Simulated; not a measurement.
**CH6Sn: molecular dynamics**

The plan is to follow the molecule's vibrations and see whether its bonds hold. The start is relaxed first. Runs: 150 steps of 1 fs under a Langevin thermostat at 500 K; 150 steps of 0.5 fs under a Langevin thermostat at 200 K. SMILES of the start: [CH3][SnH3].

Method: RKS B3LYP-D4/def2-SVP.

## Step 1: The starting structure

Bond lengths: Sn1–H2 1.740 Å, Sn1–C3 2.150 Å, C3–H4 1.110 Å, C3–H5 1.110 Å, C3–H6 1.110 Å, Sn1–H7 1.739 Å, Sn1–H8 1.739 Å. Angles: H2–Sn1–C3 109.5°, H2–Sn1–H7 109.5°, H2–Sn1–H8 109.5°, C3–Sn1–H7 109.5°, C3–Sn1–H8 109.5°, H7–Sn1–H8 109.5°, Sn1–C3–H4 109.5°, Sn1–C3–H5 109.5°, Sn1–C3–H6 109.5°, H4–C3–H5 109.4°, H4–C3–H6 109.4°, H5–C3–H6 109.4°.

Coordinates:

```xyz
8

Sn    0.0000    0.0000    0.0000
H     0.0000    0.0000    1.7400
C     2.0274    0.0000   -0.7160
H     2.3751   -1.0463   -0.8441
H     2.0760    0.5276   -1.6913
H     2.6794    0.5187    0.0175
H    -0.8195    1.4198   -0.5794
H    -0.8195   -1.4198   -0.5794
```

## Step 2: Preparing the start

Contents of input.yaml:

```yaml
crystal:
  periodic: [false, false, false]
  atoms:
    - { symbol: Sn, position_ang: [0.0, 0.0, 0.0] }
    - { symbol: H, position_ang: [0.0, 0.0, 1.74] }
    - { symbol: C, position_ang: [2.0274, 0.0, -0.716] }
    - { symbol: H, position_ang: [2.3751, -1.0463, -0.8441] }
    - { symbol: H, position_ang: [2.076, 0.5276, -1.6913] }
    - { symbol: H, position_ang: [2.6794, 0.5187, 0.0175] }
    - { symbol: H, position_ang: [-0.8195, 1.4198, -0.5794] }
    - { symbol: H, position_ang: [-0.8195, -1.4198, -0.5794] }
basis:
  gaussian: { orbitals: def2-SVP }
hamiltonian:
  xc: b3lyp
  dispersion: d4
relax:
  f_tol: 0.02
  max_steps: 40
output:
  orbitals: {}
```

The run is started by

```sh
$ dft run input.yaml --threads 1 --pin off --max-ram 2048MiB --backend cpu --events-out ev --progress --plain --runs-dir out
```

Standard output, shortened:

```text
Warning: RAYON_NUM_THREADS=1 ignored (pool sized by the plan → 1); use --threads N
[...]
Functional definition: B3LYP
[...]
860 factors; integrals over basis functions are off by at most 4.1e-4 eV
[...]
mean field -6966.75294006 eV, -256.0234483124 hartree, gradient 1.9e-5 eV, S^2 0.000000; 0 other end points of the search recorded, 0 dependent functions left out
[...]
reference -6966.75318895 eV, -256.0234574591 hartree; 17, 17 occupied and 53, 53 virtual orbitals, 860 factors
relax step   1: F+E_penalty+E_count = -6966.93602882 eV  Δ(F+E_penalty+E_count) = +0.000e0 eV  max|allowed force component| = 4.681e-1 eV/Å  Δτ_max = 0.0000 Å  (22 SCF iters, accepted)
[...]
relax step   4: F+E_penalty+E_count = -6966.96060691 eV  Δ(F+E_penalty+E_count) = -4.561e-3 eV  max|allowed force component| = 1.725e-2 eV/Å  Δτ_max = 0.0986 Å  (21 SCF iters, accepted)
[...]
relax step   7: F+E_penalty+E_count = -6966.96269899 eV  Δ(F+E_penalty+E_count) = -3.562e-4 eV  max|allowed force component| = 2.109e-1 eV/Å  Δτ_max = 0.0989 Å  (22 SCF iters, accepted)
[...]
relax step  10: F+E_penalty+E_count = -6966.96521535 eV  Δ(F+E_penalty+E_count) = +2.857e-4 eV  max|allowed force component| = 7.653e-2 eV/Å  Δτ_max = 0.0697 Å  (22 SCF iters, rejected (line search))
[...]
relax step  11: F+E_penalty+E_count = -6966.96565354 eV  Δ(F+E_penalty+E_count) = -1.525e-4 eV  max|allowed force component| = 3.020e-2 eV/Å  Δτ_max = 0.0340 Å  (21 SCF iters, accepted)
[...]
relax step  12: F+E_penalty+E_count = -6966.96591016 eV  Δ(F+E_penalty+E_count) = -2.566e-4 eV  max|allowed force component| = 1.934e-2 eV/Å  Δτ_max = 0.0312 Å  (22 SCF iters, accepted)
860 factors; integrals over basis functions are off by at most 4.1e-4 eV
mean field -6966.78335036 eV, -256.0245658704 hartree, gradient 6.3e-5 eV, S^2 0.000000; 1 other end points of the search recorded, 0 dependent functions left out
[...]
reference -6966.78359874 eV, -256.0245749980 hartree; 17, 17 occupied and 53, 53 virtual orbitals, 860 factors
Total energy: -6966.96615854 eV, -256.0312839469 hartree
Atom 0 at    -0.006110     0.000019     0.002774 Å, force    -0.001986    -0.000310    -0.000337 eV/Å
Atom 1 at    -0.031018    -0.246921     1.706950 Å, force     0.000282     0.000095    -0.001003 eV/Å
Atom 2 at     2.039120    -0.000043    -0.720136 Å, force     0.019339     0.000238    -0.005371 eV/Å
Atom 3 at     2.516710    -0.964323    -0.491652 Å, force    -0.007943     0.017108    -0.004177 eV/Å
Atom 4 at     2.051436     0.157822    -1.808737 Å, force    -0.000431    -0.002720     0.019115 eV/Å
Atom 5 at     2.607609     0.806459    -0.233828 Å, force    -0.008815    -0.014281    -0.009014 eV/Å
Atom 6 at    -0.758220     1.508026    -0.352300 Å, force    -0.000106    -0.001106     0.000167 eV/Å
Atom 7 at    -0.900627    -1.261039    -0.755771 Å, force    -0.000339     0.000976     0.000622 eV/Å
Dipole moment:     0.149239     0.000025    -0.052631 e Å
```

It took 14 s on 1 thread of AMD EPYC 9R45 (Zen 5), shared host; peak memory 0.15 GiB.

Step by step:

```
step  energy from step 1 (eV)  largest force component (eV/Å)
   1                   0.0000                          0.4681
   2                  -0.0113                          0.1563
   3                  -0.0200                          0.0408
   4                  -0.0246                          0.0173
  5x                  -0.0051                          0.6782
   6                  -0.0263                          0.0170
   7                  -0.0267                          0.2109
   8                  -0.0289                          0.0312
   9                  -0.0295                          0.0047
 10x                  -0.0292                          0.0765
  11                  -0.0296                          0.0302
  12                  -0.0299                          0.0193
```

Step 1 is the start. 2 steps were tried and not accepted (marked x).

After: Bond lengths: Sn1–H2 1.722 Å, Sn1–C3 2.169 Å, C3–H4 1.100 Å, C3–H5 1.100 Å, C3–H6 1.100 Å, Sn1–H7 1.722 Å, Sn1–H8 1.722 Å. Angles: H2–Sn1–C3 110.1°, H2–Sn1–H7 108.9°, H2–Sn1–H8 108.9°, C3–Sn1–H7 110.1°, C3–Sn1–H8 110.1°, H7–Sn1–H8 108.9°, Sn1–C3–H4 109.9°, Sn1–C3–H5 109.9°, Sn1–C3–H6 109.9°, H4–C3–H5 109.1°, H4–C3–H6 109.1°, H5–C3–H6 109.1°.

## Step 3: Run 1

150 steps of 1 fs under a Langevin thermostat at 500 K, from the relaxed start.

Contents of input.yaml:

```yaml
crystal:
  periodic: [false, false, false]
  atoms:
    - { symbol: Sn, position_ang: [-0.00611, 1.9e-05, 0.002774] }
    - { symbol: H, position_ang: [-0.031018, -0.246921, 1.70695] }
    - { symbol: C, position_ang: [2.03912, -4.3e-05, -0.720136] }
    - { symbol: H, position_ang: [2.51671, -0.964323, -0.491652] }
    - { symbol: H, position_ang: [2.051436, 0.157822, -1.808737] }
    - { symbol: H, position_ang: [2.607609, 0.806459, -0.233828] }
    - { symbol: H, position_ang: [-0.75822, 1.508026, -0.3523] }
    - { symbol: H, position_ang: [-0.900627, -1.261039, -0.755771] }
basis:
  gaussian: { orbitals: def2-SVP }
hamiltonian:
  xc: b3lyp
  dispersion: d4
md:
  timestep: 1.0
  n_steps: 150
  ensemble: nvt_langevin
  temperature: 500.0
  initial_velocities: maxwell_boltzmann
  seed: 494486
  friction: 0.01
```

The run is started by

```sh
$ dft run input.yaml --threads 1 --pin off --max-ram 2048MiB --backend cpu --events-out ev --progress --plain --runs-dir out
```

Standard output, shortened:

```text
Warning: RAYON_NUM_THREADS=1 ignored (pool sized by the plan → 1); use --threads N
[...]
[... 1 set-up line as earlier in the session ...]
[...]
859 factors; integrals over basis functions are off by at most 4.1e-4 eV
[...]
mean field -6966.78337098 eV, -256.0245666280 hartree, gradient 1.0e-5 eV, S^2 0.000000; 0 other end points of the search recorded, 0 dependent functions left out
[...]
reference -6966.78362073 eV, -256.0245758063 hartree; 17, 17 occupied and 53, 53 virtual orbitals, 859 factors
md step     0: t =     0.00 fs  T =   437.5 K  F+E_penalty+E_count = -6966.96593077 eV  E_kin = 0.452410 eV  (22 SCF iters)
[...]
md step    18: t =    18.00 fs  T =   288.4 K  F+E_penalty+E_count = -6966.75283170 eV  E_kin = 0.298203 eV  (23 SCF iters, 3 dispersion substeps)
[...]
md step    36: t =    36.00 fs  T =   288.2 K  F+E_penalty+E_count = -6966.80536238 eV  E_kin = 0.298016 eV  (23 SCF iters, 3 dispersion substeps)
[...]
md step    54: t =    54.00 fs  T =   177.3 K  F+E_penalty+E_count = -6966.81818691 eV  E_kin = 0.183392 eV  (24 SCF iters, 3 dispersion substeps)
[...]
md step    72: t =    72.00 fs  T =   290.6 K  F+E_penalty+E_count = -6966.79651061 eV  E_kin = 0.300497 eV  (24 SCF iters, 3 dispersion substeps)
md step    73: t =    73.00 fs  T =   310.0 K  F+E_penalty+E_count = -6966.80874522 eV  E_kin = 0.320519 eV  (24 SCF iters, 3 dispersion substeps)
md step    74: t =    74.00 fs  T =   316.8 K  F+E_penalty+E_count = -6966.82938517 eV  E_kin = 0.327571 eV  (24 SCF iters, 3 dispersion substeps)
```

## Step 4: More of the same log: dynamics from the start

Output, continued, shortened:

```text
md step    75: t =    75.00 fs  T =   300.7 K  F+E_penalty+E_count = -6966.81143541 eV  E_kin = 0.310943 eV  (24 SCF iters, 3 dispersion substeps)
[...]
md step    94: t =    94.00 fs  T =   292.0 K  F+E_penalty+E_count = -6966.80169640 eV  E_kin = 0.301970 eV  (24 SCF iters, 3 dispersion substeps)
[...]
md step   113: t =   113.00 fs  T =   219.9 K  F+E_penalty+E_count = -6966.73924990 eV  E_kin = 0.227368 eV  (24 SCF iters, 3 dispersion substeps)
[...]
md step   132: t =   132.00 fs  T =   268.8 K  F+E_penalty+E_count = -6966.68087057 eV  E_kin = 0.277924 eV  (24 SCF iters, 3 dispersion substeps)
[...]
md step   149: t =   149.00 fs  T =   287.3 K  F+E_penalty+E_count = -6966.56411743 eV  E_kin = 0.297109 eV  (24 SCF iters, 3 dispersion substeps)
[...]
md step   150: t =   150.00 fs  T =   237.2 K  F+E_penalty+E_count = -6966.48159046 eV  E_kin = 0.245309 eV  (24 SCF iters, 3 dispersion substeps)
Total energy: -6966.48184059 eV, -256.0134855908 hartree
Atom 0 at    -0.089326    -0.167613    -0.091207 Å, force    -2.244176     0.608301    -0.195360 eV/Å
Atom 1 at    -0.719819    -1.338485     1.025307 Å, force     0.408690    -0.026225    -0.015341 eV/Å
Atom 2 at     1.961979     0.427708     0.112653 Å, force     0.265913    -2.790237    -3.527935 eV/Å
Atom 3 at     2.538808    -0.512258    -0.260421 Å, force    -0.718896     1.238947     0.758616 eV/Å
Atom 4 at     2.207864     1.160561    -0.650325 Å, force    -0.077414     0.593968    -0.156560 eV/Å
Atom 5 at     2.337443     0.694963     1.031225 Å, force     0.709382     0.790158     2.698511 eV/Å
Atom 6 at    -1.384063     1.157660     0.168866 Å, force     1.156588    -0.736900    -0.231513 eV/Å
Atom 7 at    -0.524894    -0.816843    -1.709129 Å, force     0.499912     0.321989     0.669583 eV/Å
Dipole moment:     0.368758     0.013716     0.010672 e Å
```

It took 2.8 min on 1 thread of AMD EPYC 9R45 (Zen 5), shared host; peak memory 0.15 GiB.

## Step 5: The trajectory

One step in 6; energies are changes from step 0:

```
time (fs)  T (K)  potential energy change (meV/atom)
      0.0    438                                 0.0
      6.0    273                                18.7
     12.0    219                                27.6
     18.0    288                                26.6
     24.0    279                                35.8
     30.0    201                                42.0
     36.0    288                                20.1
     42.0    298                                12.9
     48.0    211                                14.2
     54.0    177                                18.5
     60.0    161                                20.4
     66.0    265                                21.0
     72.0    291                                21.2
     78.0    302                                17.0
     84.0    286                                24.3
     90.0    320                                19.9
     96.0    294                                18.8
    102.0    309                                21.1
    108.0    181                                33.2
    114.0    196                                28.0
    120.0    269                                20.5
    126.0    325                                20.0
    132.0    269                                35.6
    138.0    378                                25.1
    144.0    366                                41.6
    150.0    237                                60.5
```

time (fs), T (K) and a bar:
```
      0.0        438 ##############################
      7.0        260 #########
     13.0        178 
     20.0        245 ########
     26.0        327 #################
     33.0        279 ############
     39.0        302 ##############
     46.0        190 #
     52.0        209 ####
     59.0        181 
     65.0        252 #########
     72.0        291 #############
     78.0        302 ##############
     85.0        332 ##################
     91.0        307 ###############
     98.0        226 ######
    104.0        320 ################
    111.0        233 ######
    117.0        252 #########
    124.0        298 ##############
    130.0        247 ########
    137.0        370 ######################
    143.0        396 #########################
    150.0        237 #######
```

## Step 6: Frames from the trajectory

Extended XYZ, with forces in eV/Å:

```xyz
8
time_fs=19.0 T=254 dE=0.2608
Sn   -0.015   -0.012    0.000   -0.002   -0.400    0.772
H     0.159   -0.560    1.632   -0.113    0.064    0.062
C     2.021    0.052   -0.584    0.962    2.464   -0.833
H     2.387   -0.904   -0.399    0.684   -2.410    0.252
H     2.304    0.306   -1.648   -0.456   -0.005    0.891
H     2.633    0.674    0.128   -0.635   -0.025   -0.615
H    -0.877    1.430    0.049   -0.222    0.463   -0.165
H    -0.859   -1.268   -0.760   -0.217   -0.149   -0.364
8
time_fs=38.0 T=314 dE=0.1038
Sn   -0.034   -0.024    0.006    0.389   -0.275   -0.101
H    -0.088   -0.672    1.594   -0.184    0.108    0.108
C     2.102    0.081   -0.458    0.304    0.554   -0.419
H     2.542   -0.928   -0.492   -0.002    0.070    0.122
H     2.265    0.555   -1.467   -0.116   -0.248    0.768
H     2.618    0.699    0.333   -0.430   -0.508   -0.635
H    -0.667    1.529   -0.205   -0.169    0.474    0.217
H    -1.045   -0.974   -1.014    0.208   -0.174   -0.061
8
time_fs=56.0 T=164 dE=0.1799
Sn   -0.036   -0.056   -0.003    0.387   -0.138   -0.178
H    -0.672   -0.676    1.487    0.371   -0.056   -0.070
C     2.144    0.062   -0.418   -0.209   -2.216    0.602
H     2.654   -0.953   -0.609   -0.786    1.354    0.228
H     2.268    0.715   -1.255    0.057    0.549   -1.019
H     2.600    0.537    0.437    0.425    0.221    0.610
H    -0.525    1.579   -0.022   -0.170    0.214   -0.123
H    -0.758   -0.986   -1.258   -0.074    0.072   -0.050
8
time_fs=75.0 T=301 dE=0.1545
Sn   -0.044   -0.087   -0.033    0.466   -0.160    0.560
H    -0.428   -1.042    1.412    0.003    0.425   -0.575
C     2.114    0.112   -0.262   -0.404   -1.523    0.733
H     2.510   -0.877   -0.550   -0.034    0.092   -0.101
H     2.266    0.794   -1.047    0.293    1.117   -1.538
H     2.704    0.453    0.574    0.057    0.248    0.822
H    -0.710    1.493   -0.075   -0.167    0.023    0.199
H    -0.512   -0.858   -1.480   -0.214   -0.223   -0.101
8
time_fs=94.0 T=292 dE=0.1642
Sn   -0.033   -0.113   -0.052   -1.381   -0.462    0.299
H    -0.327   -1.290    1.232    0.000    0.392   -0.329
C     2.037    0.165   -0.108    0.143    2.445    1.059
H     2.479   -0.769   -0.235    1.133   -1.917   -0.590
H     2.374    0.922   -0.831    0.011   -0.252   -0.171
H     2.344    0.529    0.897   -0.087   -0.085   -0.292
H    -0.945    1.333    0.213    0.134   -0.062    0.100
H    -0.655   -0.779   -1.511    0.047   -0.058   -0.076
8
time_fs=112.0 T=225 dE=0.2259
Sn   -0.061   -0.140   -0.080   -0.124   -0.355    1.100
H    -0.438   -1.270    1.219    0.123    0.030   -0.429
C     2.091    0.261    0.009    0.214    0.893   -1.396
H     2.686   -0.630   -0.272   -0.155    0.044    0.501
H     2.283    0.980   -0.870   -0.096   -0.521    1.393
H     2.380    0.706    1.005   -0.199   -0.400   -0.933
H    -0.865    1.250    0.574    0.009    0.063   -0.414
H    -0.727   -0.760   -1.562    0.227    0.246    0.178
8
time_fs=131.0 T=277 dE=0.2681
Sn   -0.076   -0.148   -0.076   -0.105    0.255   -1.005
H    -0.316   -1.478    1.012   -0.299    0.327   -0.084
C     1.991    0.360    0.028    1.474   -0.531   -1.184
H     2.709   -0.482   -0.196   -0.805    0.248    0.283
H     2.273    1.111   -0.760   -0.403   -0.065    0.829
H     2.202    0.677    1.042    0.296    0.560    0.359
H    -0.875    1.434    0.128    0.039   -0.861    0.141
H    -0.289   -0.643   -1.772   -0.197    0.068    0.662
8
time_fs=150.0 T=237 dE=0.4843
Sn   -0.089   -0.168   -0.091   -2.244    0.608   -0.195
H    -0.720   -1.339    1.025    0.409   -0.026   -0.015
C     1.962    0.428    0.113    0.266   -2.790   -3.528
H     2.539   -0.512   -0.260   -0.719    1.239    0.759
H     2.208    1.161   -0.650   -0.077    0.594   -0.157
H     2.337    0.695    1.031    0.709    0.790    2.699
H    -1.384    1.158    0.169    1.157   -0.737   -0.232
H    -0.525   -0.817   -1.709    0.500    0.322    0.670
```

On run 1: Against a set 500 K the second half averages 288 K with a spread of 54 K; 27 meV/atom has gone into potential energy, and a thermostat that acts over some 100 fs has not made it up in 150 fs. The bonding pattern survives the run.

## Step 7: Run 2

150 steps of 0.5 fs under a Langevin thermostat at 200 K, starting from the last frame of an earlier run, with new velocities.

Contents of input.yaml:

```yaml
crystal:
  periodic: [false, false, false]
  atoms:
    - { symbol: Sn, position_ang: [-0.089326, -0.167613, -0.091207] }
    - { symbol: H, position_ang: [-0.719819, -1.338485, 1.025307] }
    - { symbol: C, position_ang: [1.961979, 0.427708, 0.112653] }
    - { symbol: H, position_ang: [2.538808, -0.512258, -0.260421] }
    - { symbol: H, position_ang: [2.207864, 1.160561, -0.650325] }
    - { symbol: H, position_ang: [2.337443, 0.694963, 1.031225] }
    - { symbol: H, position_ang: [-1.384063, 1.15766, 0.168866] }
    - { symbol: H, position_ang: [-0.524894, -0.816843, -1.709129] }
basis:
  gaussian: { orbitals: def2-SVP }
hamiltonian:
  xc: b3lyp
  dispersion: d4
md:
  timestep: 0.5
  n_steps: 150
  ensemble: nvt_langevin
  temperature: 200.0
  initial_velocities: maxwell_boltzmann
  seed: 956732
  friction: 0.05
```

The run is started by

```sh
$ dft run input.yaml --threads 1 --pin off --max-ram 2048MiB --backend cpu --events-out ev --progress --plain --runs-dir out
```

Standard output, shortened:

```text
Warning: RAYON_NUM_THREADS=1 ignored (pool sized by the plan → 1); use --threads N
[...]
[... 1 set-up line as earlier in the session ...]
[...]
862 factors; integrals over basis functions are off by at most 2.8e-4 eV
[...]
mean field -6966.30125313 eV, -256.0068491238 hartree, gradient 5.5e-5 eV, S^2 0.000000; 0 other end points of the search recorded, 0 dependent functions left out
[...]
reference -6966.30150557 eV, -256.0068584010 hartree; 17, 17 occupied and 53, 53 virtual orbitals, 862 factors
md step     0: t =     0.00 fs  T =   175.0 K  F+E_penalty+E_count = -6966.48158034 eV  E_kin = 0.180964 eV  (22 SCF iters)
[...]
md step    19: t =     9.50 fs  T =   356.9 K  F+E_penalty+E_count = -6966.79099941 eV  E_kin = 0.369046 eV  (23 SCF iters, 3 dispersion substeps)
[...]
md step    38: t =    19.00 fs  T =   255.0 K  F+E_penalty+E_count = -6966.79582950 eV  E_kin = 0.263720 eV  (23 SCF iters, 3 dispersion substeps)
[...]
md step    57: t =    28.50 fs  T =   364.0 K  F+E_penalty+E_count = -6966.81486466 eV  E_kin = 0.376433 eV  (24 SCF iters, 3 dispersion substeps)
[...]
md step    74: t =    37.00 fs  T =   278.3 K  F+E_penalty+E_count = -6966.74408550 eV  E_kin = 0.287802 eV  (23 SCF iters, 3 dispersion substeps)
md step    75: t =    37.50 fs  T =   274.4 K  F+E_penalty+E_count = -6966.74443909 eV  E_kin = 0.283721 eV  (23 SCF iters, 3 dispersion substeps)
```

## Step 8: The output, continued: dynamics from the last frame of an earlier run

The log, continued, shortened:

```text
md step    76: t =    38.00 fs  T =   286.1 K  F+E_penalty+E_count = -6966.74923266 eV  E_kin = 0.295890 eV  (23 SCF iters, 3 dispersion substeps)
[...]
md step    94: t =    47.00 fs  T =   229.6 K  F+E_penalty+E_count = -6966.77041218 eV  E_kin = 0.237470 eV  (24 SCF iters, 3 dispersion substeps)
[...]
md step   112: t =    56.00 fs  T =   266.3 K  F+E_penalty+E_count = -6966.85762041 eV  E_kin = 0.275378 eV  (24 SCF iters, 3 dispersion substeps)
[...]
md step   130: t =    65.00 fs  T =   187.4 K  F+E_penalty+E_count = -6966.88536366 eV  E_kin = 0.193803 eV  (24 SCF iters, 3 dispersion substeps)
[...]
md step   148: t =    74.00 fs  T =   139.4 K  F+E_penalty+E_count = -6966.86767015 eV  E_kin = 0.144159 eV  (24 SCF iters, 3 dispersion substeps)
[...]
md step   149: t =    74.50 fs  T =   152.9 K  F+E_penalty+E_count = -6966.86391276 eV  E_kin = 0.158149 eV  (24 SCF iters, 3 dispersion substeps)
[...]
md step   150: t =    75.00 fs  T =   170.4 K  F+E_penalty+E_count = -6966.86017967 eV  E_kin = 0.176238 eV  (23 SCF iters, 3 dispersion substeps)
Total energy: -6966.86042763 eV, -256.0273984079 hartree
Atom 0 at    -0.070515    -0.185192    -0.215049 Å, force    -0.248045     0.143090     0.612081 eV/Å
Atom 1 at    -0.386479    -1.322692     1.101192 Å, force     0.078972     0.369903    -0.432817 eV/Å
Atom 2 at     1.966866     0.551697    -0.029938 Å, force     0.428046    -0.393121     0.193492 eV/Å
Atom 3 at     2.668648    -0.122402    -0.524052 Å, force     0.055563    -0.255090    -0.476571 eV/Å
Atom 4 at     2.134290     1.550979    -0.425704 Å, force    -0.221392     0.375423    -0.292058 eV/Å
Atom 5 at     2.342314     0.556154     0.999436 Å, force    -0.407487     0.057986     0.400216 eV/Å
Atom 6 at    -1.173511     1.156985    -0.143661 Å, force     0.121148    -0.132109     0.155848 eV/Å
Atom 7 at    -0.465379    -0.924471    -1.704576 Å, force     0.193195    -0.166082    -0.160191 eV/Å
Dipole moment:     0.190924     0.027551    -0.007079 e Å
```

Run time: 2.8 min. Hardware: 1 thread of AMD EPYC 9R45 (Zen 5), shared host; peak memory 0.15 GiB.

(Part 1 of 2 ends here.)
